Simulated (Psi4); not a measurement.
# MP2/cc-pVTZ (density fitting, density fitting for correlation, sweep point 9) run of Cl3HSi (SMILES Cl[SiH](Cl)Cl)

Aim: the energy of Cl3HSi. 

Program for the calculation: Psi4 1.11.

**1. Starting point**

Cl3HSi has 5 atoms, charge 0, and is taken as a singlet. As SMILES, `Cl[SiH](Cl)Cl`. Geometry: a GFN2-xTB relaxation, a rough one for these elements and not checked as a minimum.

Bond lengths: Cl1–Si2 2.010 Å, Si2–Cl3 2.011 Å, Si2–Cl4 2.010 Å, Si2–H5 1.451 Å. Angles: Cl1–Si2–Cl3 109.6°, Cl1–Si2–Cl4 109.6°, Cl3–Si2–Cl4 109.6°, Cl1–Si2–H5 109.3°, Cl3–Si2–H5 109.4°, Cl4–Si2–H5 109.3°.

**2. A single-point energy at MP2/cc-pVTZ (density fitting, density fitting for correlation, sweep point 9)**

The input, input.in:

```
memory 1600 MB

molecule {
  Cl     1.673560    -0.567090     0.885730
  Si    -0.079730    -0.011930     0.073790
  Cl     0.015610     1.916920    -0.485430
  Cl    -0.473560    -1.160600    -1.528280
  H     -1.135880    -0.177300     1.054190
  symmetry c1
}

set {
  basis           cc-pVTZ
  reference       rhf
  scf_type        df
  num_frozen_docc 20
  basis_guess     true
}

e, wfn = energy("mp2", return_wfn=True)
```

Launch:

```sh
$ psi4 -i input.in -o input.out -n 1
```

input.out:

```text
Psi4 1.11 release

  //>>>>>>>>>>>>>>>>>>>>>>>>>>>>>>>>>>>//
  //      Guess SCF, pcseg-0 Basis     //
  //<<<<<<<<<<<<<<<<<<<<<<<<<<<<<<<<<<<//

   => Loading Basis Set <=

    Name: PCSEG-0
    Role: ORBITAL
    Keyword: BASIS

         ---------------------------------------------------------
                           SCF Castup computation
         ---------------------------------------------------------
                                   SCF
                              RHF Reference
                        1 Threads,   1525 MiB Core
         ---------------------------------------------------------

  ==> Geometry <==

    Molecular point group: c1
    Full point group: C1

    Geometry (in Angstrom), charge = 0, multiplicity = 1:

[... 95 lines left out ...]
   @DF-RHF iter   1: -1665.92999066121956    2.32927e-01   4.85478e-03 DIIS/ADIIS
[... 5 lines left out ...]
   @DF-RHF iter   7: -1665.98136672491069   -2.71100e-08   2.66475e-07 DIIS
[... 37 lines left out ...]
    Nuclear Repulsion Energy =            342.1797927166876434
[... 126 lines left out ...]
   @DF-RHF iter   1: -1668.21943610862809   -2.70500e-01   1.54911e-03 DIIS/ADIIS
[... 5 lines left out ...]
   @DF-RHF iter   7: -1668.24992303695763   -1.08676e-08   1.50065e-07 DIIS
[... 35 lines left out ...]
    Nuclear Repulsion Energy =            342.1797927166876434
[... 19 lines left out ...]
 Dipole Z            :         -1.3004047            1.5377478            0.2373431
[... 40 lines left out ...]
	-----------------------------------------------------------
	 ==================> DF-MP2 Energies <====================
	-----------------------------------------------------------
	 Reference Energy          =   -1668.2499230375397019 [Eh]
	 Singles Energy            =      -0.0000000000000000 [Eh]
	 Same-Spin Energy          =      -0.1698964632276347 [Eh]
	 Opposite-Spin Energy      =      -0.5073771201756303 [Eh]
	 Correlation Energy        =      -0.6772735834032650 [Eh]
	 Total Energy              =   -1668.9271966209430502 [Eh]
	-----------------------------------------------------------
	 ================> DF-SCS-MP2 Energies <==================
	-----------------------------------------------------------
	 SCS Same-Spin Scale       =       0.3333333333333333 [-]
	 SCS Opposite-Spin Scale   =       1.2000000000000000 [-]
	 SCS Same-Spin Energy      =      -0.0566321544092116 [Eh]
	 SCS Opposite-Spin Energy  =      -0.6088525442107563 [Eh]
	 SCS Correlation Energy    =      -0.6654846986199678 [Eh]
	 SCS Total Energy          =   -1668.9154077361597501 [Eh]
	-----------------------------------------------------------

	total time  =          1 seconds =       0.02 minutes

    Psi4 run time: 0:00:03.73
```

It took 4.5 s on 1 thread of Intel Xeon 6975P-C (Granite Rapids), shared host; peak memory 0.39 GiB.

**3. What came out**

Level: MP2/cc-pVTZ (density fitting, density fitting for correlation, sweep point 9), 20 core orbitals frozen.

```
                                    quantity           value
                                total energy  -1668.92720 Eh
         HOMO energy (Hartree–Fock orbitals)       -12.70 eV
         LUMO energy (Hartree–Fock orbitals)         3.97 eV
       HOMO–LUMO gap (Hartree–Fock orbitals)        16.67 eV
correlation energy (20 core orbitals frozen)      -677.3 mEh
```
